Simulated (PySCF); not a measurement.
# C4H5FO2: core binding energies at several levels of theory, part 2 of 4

PySCF 2.14.0. Atoms count from 0.

### 5 X-ray photoelectron lines: PBE0, X2C

What the job is given:

```
{"job": {"kind": "xps", "xc": "PBE0"}, "charge": 0, "multiplicity": 1}
O     -0.832019     1.967000    -0.436190
C     -1.429402     0.983837    -0.100415
C     -0.766660    -0.220784     0.547801
F     -1.718970    -1.194282     0.715159
C      0.390928    -0.742464    -0.256675
C      1.659763    -0.019922    -0.275200
O      1.506286    -1.215324     0.457544
H     -2.537811     0.872317    -0.222316
H     -0.387330     0.085732     1.540373
H      0.095044    -1.344030    -1.127514
H      1.762007     0.899978     0.313020
H      2.293570    -0.078228    -1.168229
```

With the program's defaults for keys left out, this is: delta-SCF UKS PBE0, pcX-2 on the ionised atom, pcseg-1 elsewhere, spin-free X2C.

Log:

```text
ground state, core basis on atom 0 (O), 154 functions
  cycle   1  E = -405.23953362  |g| = 9.90e-01
  cycle   2  E = -404.63001379  |g| = 2.04e+00
  cycle   3  E = -405.42096761  |g| = 1.57e-01
  cycle   4  E = -405.42316055  |g| = 1.24e-01
  cycle   5  E = -405.42577126  |g| = 1.81e-02
  cycle   6  E = -405.42582864  |g| = 7.81e-03
  cycle   7  E = -405.42583840  |g| = 1.83e-03
  cycle   8  E = -405.42583889  |g| = 5.75e-04
  cycle   9  E = -405.42583920  |g| = 9.43e-05
  E(ground) = -405.42574541 Eh
hole in O 1s of atom 0
  cycle   1  E = -384.82309439  |g| = 2.23e+00
  cycle   2  E = -383.16362359  |g| = 2.46e+00
  cycle   3  E = -384.91516962  |g| = 1.28e+00
  cycle   4  E = -385.60474641  |g| = 3.02e-01
  cycle   5  E = -385.63314848  |g| = 1.66e-01
  cycle   6  E = -385.64310093  |g| = 5.07e-02
  cycle   7  E = -385.64407479  |g| = 1.31e-02
  cycle   8  E = -385.64415078  |g| = 4.88e-03
  cycle   9  E = -385.64416196  |g| = 1.04e-03
  cycle  10  E = -385.64416267  |g| = 5.41e-04
  cycle  11  E = -385.64416343  |g| = 1.95e-04
  E(ion) = -385.64403055 Eh   <S^2> = 0.7615   hole on atom = 1.000   binding energy = 538.288 eV
ground state, core basis on atom 1 (C), 154 functions
  cycle   1  E = -405.40285441  |g| = 8.57e-02
  cycle   2  E = -405.40048318  |g| = 1.29e-01
  cycle   3  E = -405.40349889  |g| = 2.37e-02
  cycle   4  E = -405.40360292  |g| = 2.30e-03
  cycle   5  E = -405.40360461  |g| = 4.27e-04
  E(ground) = -405.40363283 Eh
hole in C 1s of atom 1
  cycle   1  E = -394.06790297  |g| = 1.50e+00
  cycle   2  E = -391.77571226  |g| = 2.35e+00
  cycle   3  E = -394.11002329  |g| = 1.07e+00
  cycle   4  E = -394.52867764  |g| = 4.10e-01
  cycle   5  E = -394.57566037  |g| = 2.60e-01
  cycle   6  E = -394.59953198  |g| = 9.56e-02
  cycle   7  E = -394.60334099  |g| = 2.78e-02
  cycle   8  E = -394.60367957  |g| = 1.11e-02
  cycle   9  E = -394.60379405  |g| = 4.34e-03
  cycle  10  E = -394.60384489  |g| = 3.29e-03
  cycle  11  E = -394.60387485  |g| = 1.78e-03
  cycle  12  E = -394.60388757  |g| = 9.85e-04
  cycle  13  E = -394.60388892  |g| = 5.22e-04
  cycle  14  E = -394.60388972  |g| = 4.24e-04
  E(ion) = -394.60389424 Eh   <S^2> = 0.8073   hole on atom = 1.000   binding energy = 293.876 eV
ground state, core basis on atom 2 (C), 154 functions
  cycle   1  E = -405.40341182  |g| = 6.24e-02
  cycle   2  E = -405.40335504  |g| = 3.20e-02
  cycle   3  E = -405.40342641  |g| = 2.57e-02
  cycle   4  E = -405.40354235  |g| = 5.11e-03
  cycle   5  E = -405.40354689  |g| = 1.07e-03
  cycle   6  E = -405.40354646  |g| = 2.26e-04
  E(ground) = -405.40389268 Eh
hole in C 1s of atom 2
  cycle   1  E = -394.07460225  |g| = 1.52e+00
  cycle   2  E = -392.19108826  |g| = 2.52e+00
  cycle   3  E = -394.42058573  |g| = 7.04e-01
  cycle   4  E = -394.55984058  |g| = 4.14e-01
  cycle   5  E = -394.61766058  |g| = 1.14e-01
  cycle   6  E = -394.62167781  |g| = 5.58e-02
  cycle   7  E = -394.62281584  |g| = 1.30e-02
  cycle   8  E = -394.62288825  |g| = 3.88e-03
  cycle   9  E = -394.62289981  |g| = 2.47e-03
  cycle  10  E = -394.62290331  |g| = 9.41e-04
  cycle  11  E = -394.62290401  |g| = 2.86e-04
  E(ion) = -394.62328010 Eh   <S^2> = 0.7651   hole on atom = 1.000   binding energy = 293.355 eV
ground state, core basis on atom 3 (F), 154 functions
  cycle   1  E = -405.44883364  |g| = 1.12e-01
  cycle   2  E = -405.44855882  |g| = 5.92e-02
  cycle   3  E = -405.44871625  |g| = 5.03e-02
  cycle   4  E = -405.44908332  |g| = 5.37e-03
  cycle   5  E = -405.44908864  |g| = 1.04e-03
  cycle   6  E = -405.44908967  |g| = 3.20e-04
  E(ground) = -405.44915148 Eh
hole in F 1s of atom 3
  cycle   1  E = -379.10987113  |g| = 2.60e+00
  cycle   2  E = -378.96987255  |g| = 2.15e+00
  cycle   3  E = -379.87373794  |g| = 5.84e-01
  cycle   4  E = -379.89722266  |g| = 5.37e-01
  cycle   5  E = -380.00668120  |g| = 9.64e-02
  cycle   6  E = -380.01031295  |g| = 2.65e-02
  cycle   7  E = -380.01060596  |g| = 6.59e-03
  cycle   8  E = -380.01062272  |g| = 2.33e-03
  cycle   9  E = -380.01062530  |g| = 8.46e-04
  cycle  10  E = -380.01062546  |g| = 2.20e-04
  E(ion) = -380.01088841 Eh   <S^2> = 0.7556   hole on atom = 1.000   binding energy = 692.210 eV
ground state, core basis on atom 4 (C), 154 functions
  cycle   1  E = -405.40262076  |g| = 8.45e-02
  cycle   2  E = -405.40195106  |g| = 8.93e-02
  cycle   3  E = -405.40320004  |g| = 1.90e-02
  cycle   4  E = -405.40325175  |g| = 6.93e-03
  cycle   5  E = -405.40326100  |g| = 1.09e-03
  cycle   6  E = -405.40326053  |g| = 3.29e-04
  E(ground) = -405.40329062 Eh
hole in C 1s of atom 4
  cycle   1  E = -394.10275583  |g| = 1.52e+00
  cycle   2  E = -393.38943670  |g| = 1.90e+00
  cycle   3  E = -394.59843905  |g| = 3.86e-01
  cycle   4  E = -394.62954636  |g| = 2.65e-01
  cycle   5  E = -394.65396468  |g| = 6.49e-02
  cycle   6  E = -394.65540286  |g| = 2.77e-02
  cycle   7  E = -394.65569221  |g| = 6.09e-03
  cycle   8  E = -394.65571273  |g| = 2.45e-03
  cycle   9  E = -394.65571894  |g| = 1.29e-03
  cycle  10  E = -394.65572050  |g| = 6.20e-04
  cycle  11  E = -394.65572127  |g| = 1.89e-04
  E(ion) = -394.65578121 Eh   <S^2> = 0.7663   hole on atom = 1.000   binding energy = 292.455 eV
ground state, core basis on atom 5 (C), 154 functions
  cycle   1  E = -405.40115541  |g| = 6.22e-02
  cycle   2  E = -405.40106944  |g| = 3.24e-02
  cycle   3  E = -405.40117960  |g| = 2.34e-02
  cycle   4  E = -405.40129672  |g| = 3.94e-03
  cycle   5  E = -405.40129836  |g| = 5.19e-04
  cycle   6  E = -405.40129859  |g| = 2.31e-04
  E(ground) = -405.40126243 Eh
hole in C 1s of atom 5
  cycle   1  E = -394.11218598  |g| = 1.51e+00
  cycle   2  E = -393.22156121  |g| = 1.91e+00
  cycle   3  E = -394.58351720  |g| = 4.18e-01
  cycle   4  E = -394.63120034  |g| = 2.78e-01
  cycle   5  E = -394.65602429  |g| = 9.95e-02
  cycle   6  E = -394.65989782  |g| = 2.66e-02
  cycle   7  E = -394.66018654  |g| = 1.11e-02
  cycle   8  E = -394.66024872  |g| = 4.41e-03
  cycle   9  E = -394.66027192  |g| = 1.64e-03
  cycle  10  E = -394.66027412  |g| = 9.79e-04
  cycle  11  E = -394.66027465  |g| = 3.65e-04
  E(ion) = -394.66020217 Eh   <S^2> = 0.7664   hole on atom = 1.000   binding energy = 292.279 eV
ground state, core basis on atom 6 (O), 154 functions
  cycle   1  E = -405.42863087  |g| = 9.12e-02
  cycle   2  E = -405.42846376  |g| = 4.13e-02
  cycle   3  E = -405.42838788  |g| = 4.67e-02
  cycle   4  E = -405.42875826  |g| = 2.51e-03
  cycle   5  E = -405.42876102  |g| = 6.75e-04
  cycle   6  E = -405.42876120  |g| = 2.00e-04
  E(ground) = -405.42882457 Eh
hole in O 1s of atom 6
  cycle   1  E = -384.82154329  |g| = 2.23e+00
  cycle   2  E = -383.85566126  |g| = 2.44e+00
  cycle   3  E = -385.48884240  |g| = 6.09e-01
  cycle   4  E = -385.57229969  |g| = 4.24e-01
  cycle   5  E = -385.63199402  |g| = 1.66e-01
  cycle   6  E = -385.64258238  |g| = 3.67e-02
  cycle   7  E = -385.64310885  |g| = 6.04e-03
  cycle   8  E = -385.64312879  |g| = 2.46e-03
  cycle   9  E = -385.64313179  |g| = 7.13e-04
  cycle  10  E = -385.64313250  |g| = 3.88e-04
  E(ion) = -385.64317642 Eh   <S^2> = 0.7607   hole on atom = 1.000   binding energy = 538.395 eV
```

Run time: 66 s. Hardware: 1 thread of Arm Neoverse V1, shared host; peak memory 0.68 GiB.

Binding energies by hole, beside the orbital energy of the ground state; the difference holds orbital relaxation and, for a density functional, its self-interaction error:

```csv
hole,stands for,environment,ΔSCF (eV),−ε (eV),⟨S²⟩
O1s on O0,O0,aldehyde oxygen,538.29,523.8,0.762
C1s on C1,C1,aldehyde carbonyl carbon,293.88,281.5,0.807
C1s on C2,C2,"sp3 CH bonded to F, α to a carbonyl",293.36,281.3,0.765
F1s on F3,F3,fluorine on an sp3 carbon,692.21,674.9,0.756
C1s on C4,C4,epoxide ring carbon,292.45,280.5,0.766
C1s on C5,C5,epoxide ring carbon,292.28,280.2,0.766
O1s on O6,O6,ether oxygen,538.39,523.9,0.761
```

### 6 X-ray photoelectron lines: PBE, X2C

Same as in step 5 but for these lines:

```diff
@@ -1,2 +1,2 @@
-{"job": {"kind": "xps", "xc": "PBE0"}, "charge": 0, "multiplicity": 1}
+{"job": {"kind": "xps", "xc": "PBE"}, "charge": 0, "multiplicity": 1}
 O     -0.832019     1.967000    -0.436190
```

With the program's defaults for keys left out, this is: delta-SCF UKS PBE, pcX-2 on the ionised atom, pcseg-1 elsewhere, spin-free X2C.

Log:

```text
ground state, core basis on atom 0 (O), 154 functions
  cycle   1  E = -405.22854430  |g| = 1.03e+00
  cycle   2  E = -403.86095309  |g| = 2.75e+00
  cycle   3  E = -405.40645046  |g| = 2.93e-01
  cycle   4  E = -405.41630779  |g| = 2.26e-01
  cycle   5  E = -405.42454303  |g| = 6.77e-02
  cycle   6  E = -405.42544450  |g| = 1.72e-02
  cycle   7  E = -405.42549315  |g| = 6.01e-03
  cycle   8  E = -405.42550101  |g| = 1.00e-03
  cycle   9  E = -405.42550073  |g| = 4.11e-04
  E(ground) = -405.42541257 Eh
hole in O 1s of atom 0
  cycle   1  E = -384.83459709  |g| = 2.24e+00
  cycle   2  E = -382.52102406  |g| = 2.83e+00
  cycle   3  E = -384.61868883  |g| = 1.51e+00
  cycle   4  E = -385.58972519  |g| = 4.34e-01
  cycle   5  E = -384.98404351  |g| = 9.84e-01
  cycle   6  E = -385.63497246  |g| = 2.38e-01
  cycle   7  E = -385.47660678  |g| = 5.60e-01
  cycle   8  E = -385.47101899  |g| = 5.51e-01
  cycle   9  E = -385.48131790  |g| = 5.34e-01
  cycle  10  E = -385.61399163  |g| = 2.67e-01
  cycle  11  E = -385.64699017  |g| = 1.41e-01
  cycle  12  E = -385.65915412  |g| = 3.39e-02
  cycle  13  E = -385.65983821  |g| = 4.99e-03
  cycle  14  E = -385.65985384  |g| = 2.42e-03
  cycle  15  E = -385.65985478  |g| = 2.23e-03
  cycle  16  E = -385.65985252  |g| = 3.05e-03
  cycle  17  E = -385.65985570  |g| = 2.01e-03
  cycle  18  E = -385.65985750  |g| = 9.57e-04
  cycle  19  E = -385.65985823  |g| = 3.52e-05
  E(ion) = -385.65973469 Eh   <S^2> = 0.8064   hole on atom = 1.000   binding energy = 537.851 eV
ground state, core basis on atom 1 (C), 154 functions
  cycle   1  E = -405.40190226  |g| = 1.02e-01
  cycle   2  E = -405.39417402  |g| = 2.12e-01
  cycle   3  E = -405.40252095  |g| = 4.35e-02
  cycle   4  E = -405.40288252  |g| = 7.79e-03
  cycle   5  E = -405.40289651  |g| = 1.45e-03
  cycle   6  E = -405.40289544  |g| = 4.86e-04
  E(ground) = -405.40297258 Eh
hole in C 1s of atom 1
  cycle   1  E = -394.08814951  |g| = 1.51e+00
  cycle   2  E = -390.98233622  |g| = 2.76e+00
  cycle   3  E = -393.94800965  |g| = 1.24e+00
  cycle   4  E = -394.48272089  |g| = 6.25e-01
  cycle   5  E = -394.56061889  |g| = 4.32e-01
  cycle   6  E = -394.38027215  |g| = 6.01e-01
  cycle   7  E = -394.63119133  |g| = 1.01e-01
  cycle   8  E = -394.53263985  |g| = 3.98e-01
  cycle   9  E = -394.58091962  |g| = 2.95e-01
  cycle  10  E = -394.57576190  |g| = 3.07e-01
  cycle  11  E = -394.57200190  |g| = 3.16e-01
  cycle  12  E = -394.56095920  |g| = 3.41e-01
  cycle  13  E = -394.56358008  |g| = 3.36e-01
  cycle  14  E = -394.54126296  |g| = 3.80e-01
  cycle  15  E = -394.55489648  |g| = 3.56e-01
  cycle  16  E = -394.59846229  |g| = 2.44e-01
  cycle  17  E = -394.59589748  |g| = 2.51e-01
  cycle  18  E = -394.62888856  |g| = 1.10e-01
  cycle  19  E = -394.63075756  |g| = 8.43e-02
  cycle  20  E = -394.63553903  |g| = 1.89e-02
  cycle  21  E = -394.63567060  |g| = 1.13e-02
  cycle  22  E = -394.63574426  |g| = 3.79e-03
  cycle  23  E = -394.63575483  |g| = 5.23e-04
  cycle  24  E = -394.63575420  |g| = 9.71e-04
  cycle  25  E = -394.63575405  |g| = 2.25e-04
  E(ion) = -394.63582444 Eh   <S^2> = 0.9413   hole on atom = 1.000   binding energy = 292.989 eV
ground state, core basis on atom 2 (C), 154 functions
  cycle   1  E = -405.40220724  |g| = 7.82e-02
  cycle   2  E = -405.40165962  |g| = 6.35e-02
  cycle   3  E = -405.40183569  |g| = 5.57e-02
  cycle   4  E = -405.40231615  |g| = 2.15e-02
  cycle   5  E = -405.40240766  |g| = 2.91e-03
  cycle   6  E = -405.40240865  |g| = 7.22e-04
  cycle   7  E = -405.40240964  |g| = 2.65e-04
  E(ground) = -405.40286391 Eh
hole in C 1s of atom 2
  cycle   1  E = -394.09229550  |g| = 1.53e+00
  cycle   2  E = -389.51392638  |g| = 3.36e+00
  cycle   3  E = -394.03000656  |g| = 1.23e+00
  cycle   4  E = -394.52152896  |g| = 5.72e-01
  cycle   5  E = -394.61208076  |g| = 2.77e-01
  cycle   6  E = -394.63259531  |g| = 1.68e-01
  cycle   7  E = -394.64298672  |g| = 3.20e-02
  cycle   8  E = -394.64341407  |g| = 6.06e-03
  cycle   9  E = -394.64342883  |g| = 3.25e-03
  cycle  10  E = -394.64343481  |g| = 7.22e-04
  cycle  11  E = -394.64343425  |g| = 4.21e-04
  E(ion) = -394.64392752 Eh   <S^2> = 0.7621   hole on atom = 1.000   binding energy = 292.766 eV
ground state, core basis on atom 3 (F), 154 functions
  cycle   1  E = -405.44804887  |g| = 1.41e-01
  cycle   2  E = -405.44694507  |g| = 9.85e-02
  cycle   3  E = -405.44712856  |g| = 9.31e-02
  cycle   4  E = -405.44839243  |g| = 1.15e-02
  cycle   5  E = -405.44841711  |g| = 2.44e-03
  cycle   6  E = -405.44841777  |g| = 1.13e-03
  cycle   7  E = -405.44841792  |g| = 3.13e-04
  E(ground) = -405.44850978 Eh
hole in F 1s of atom 3
  cycle   1  E = -379.11746706  |g| = 2.61e+00
  cycle   2  E = -376.94916444  |g| = 2.92e+00
  cycle   3  E = -378.79370605  |g| = 1.64e+00
  cycle   4  E = -379.90952758  |g| = 5.66e-01
  cycle   5  E = -379.91590065  |g| = 5.12e-01
  cycle   6  E = -380.01130157  |g| = 1.65e-01
  cycle   7  E = -380.01973246  |g| = 6.89e-02
  cycle   8  E = -380.02168350  |g| = 7.98e-03
  cycle   9  E = -380.02170670  |g| = 4.40e-03
  cycle  10  E = -380.02171476  |g| = 8.76e-04
  cycle  11  E = -380.02171489  |g| = 2.81e-04
  E(ion) = -380.02207961 Eh   <S^2> = 0.7546   hole on atom = 1.000   binding energy = 691.888 eV
ground state, core basis on atom 4 (C), 154 functions
  cycle   1  E = -405.40159409  |g| = 8.92e-02
  cycle   2  E = -405.40021002  |g| = 1.04e-01
  cycle   3  E = -405.40180359  |g| = 4.05e-02
  cycle   4  E = -405.40202936  |g| = 1.82e-02
  cycle   5  E = -405.40209282  |g| = 3.20e-03
  cycle   6  E = -405.40209571  |g| = 1.13e-03
  cycle   7  E = -405.40209537  |g| = 2.88e-04
  E(ground) = -405.40215808 Eh
hole in C 1s of atom 4
  cycle   1  E = -394.11755970  |g| = 1.53e+00
  cycle   2  E = -390.54242500  |g| = 2.94e+00
  cycle   3  E = -391.34773417  |g| = 2.06e+00
  cycle   4  E = -394.45373390  |g| = 7.42e-01
  cycle   5  E = -394.53895410  |g| = 5.75e-01
  cycle   6  E = -394.64258368  |g| = 2.60e-01
  cycle   7  E = -394.66904138  |g| = 8.82e-02
  cycle   8  E = -394.67160764  |g| = 3.24e-02
  cycle   9  E = -394.67197175  |g| = 1.18e-02
  cycle  10  E = -394.67202751  |g| = 2.85e-03
  cycle  11  E = -394.67202966  |g| = 1.16e-03
  cycle  12  E = -394.67203059  |g| = 3.13e-04
  E(ion) = -394.67213047 Eh   <S^2> = 0.7624   hole on atom = 1.000   binding energy = 291.979 eV
ground state, core basis on atom 5 (C), 154 functions
  cycle   1  E = -405.40041965  |g| = 7.69e-02
  cycle   2  E = -405.39999958  |g| = 5.23e-02
  cycle   3  E = -405.40012396  |g| = 4.66e-02
  cycle   4  E = -405.40056880  |g| = 1.29e-02
  cycle   5  E = -405.40060134  |g| = 1.64e-03
  cycle   6  E = -405.40060336  |g| = 8.01e-04
  cycle   7  E = -405.40060206  |g| = 1.39e-04
  E(ground) = -405.40059668 Eh
hole in C 1s of atom 5
  cycle   1  E = -394.12712215  |g| = 1.52e+00
  cycle   2  E = -390.80438472  |g| = 2.73e+00
  cycle   3  E = -391.17006346  |g| = 2.10e+00
  cycle   4  E = -394.50289107  |g| = 6.66e-01
  cycle   5  E = -394.59214294  |g| = 4.63e-01
  cycle   6  E = -394.64269212  |g| = 2.83e-01
  cycle   7  E = -394.67449063  |g| = 6.78e-02
  cycle   8  E = -394.67615136  |g| = 2.15e-02
  cycle   9  E = -394.67628716  |g| = 1.16e-02
  cycle  10  E = -394.67634345  |g| = 2.03e-03
  cycle  11  E = -394.67634348  |g| = 1.05e-03
  cycle  12  E = -394.67634505  |g| = 3.19e-04
  E(ion) = -394.67628670 Eh   <S^2> = 0.7625   hole on atom = 1.000   binding energy = 291.823 eV
ground state, core basis on atom 6 (O), 154 functions
  cycle   1  E = -405.42746124  |g| = 1.14e-01
  cycle   2  E = -405.42686172  |g| = 6.59e-02
  cycle   3  E = -405.42614211  |g| = 9.22e-02
  cycle   4  E = -405.42761425  |g| = 4.83e-03
  cycle   5  E = -405.42761910  |g| = 1.62e-03
  cycle   6  E = -405.42762024  |g| = 4.14e-04
  E(ground) = -405.42775545 Eh
hole in O 1s of atom 6
  cycle   1  E = -384.83065189  |g| = 2.25e+00
  cycle   2  E = -381.89874911  |g| = 3.06e+00
  cycle   3  E = -382.89342446  |g| = 1.89e+00
  cycle   4  E = -385.53568417  |g| = 5.03e-01
  cycle   5  E = -385.58993751  |g| = 4.01e-01
  cycle   6  E = -385.62991443  |g| = 2.39e-01
  cycle   7  E = -385.65136959  |g| = 5.19e-02
  cycle   8  E = -385.65234426  |g| = 1.83e-02
  cycle   9  E = -385.65248134  |g| = 3.97e-03
  cycle  10  E = -385.65248840  |g| = 1.16e-03
  cycle  11  E = -385.65248760  |g| = 5.33e-04
  cycle  12  E = -385.65248933  |g| = 1.42e-04
  E(ion) = -385.65258764 Eh   <S^2> = 0.7585   hole on atom = 1.000   binding energy = 538.110 eV
```

It took 37 s on 1 thread of Arm Neoverse V1, shared host; peak memory 0.66 GiB.

Binding energies by hole, beside the orbital energy of the ground state; the difference holds orbital relaxation and, for a density functional, its self-interaction error:

```csv
hole,stands for,environment,ΔSCF (eV),−ε (eV),⟨S²⟩
O1s on O0,O0,aldehyde oxygen,537.85,511.3,0.806
C1s on C1,C1,aldehyde carbonyl carbon,292.99 (doubtful),272.0,0.941
C1s on C2,C2,"sp3 CH bonded to F, α to a carbonyl",292.77,271.9,0.762
F1s on F3,F3,fluorine on an sp3 carbon,691.89,660.9,0.755
C1s on C4,C4,epoxide ring carbon,291.98,271.2,0.762
C1s on C5,C5,epoxide ring carbon,291.82,270.9,0.763
O1s on O6,O6,ether oxygen,538.11,511.5,0.759
```

Doubtful: the ion did not converge, its hole moved, or its ⟨S²⟩ is well above 0.75.

(Continued in part 3 of 4.)
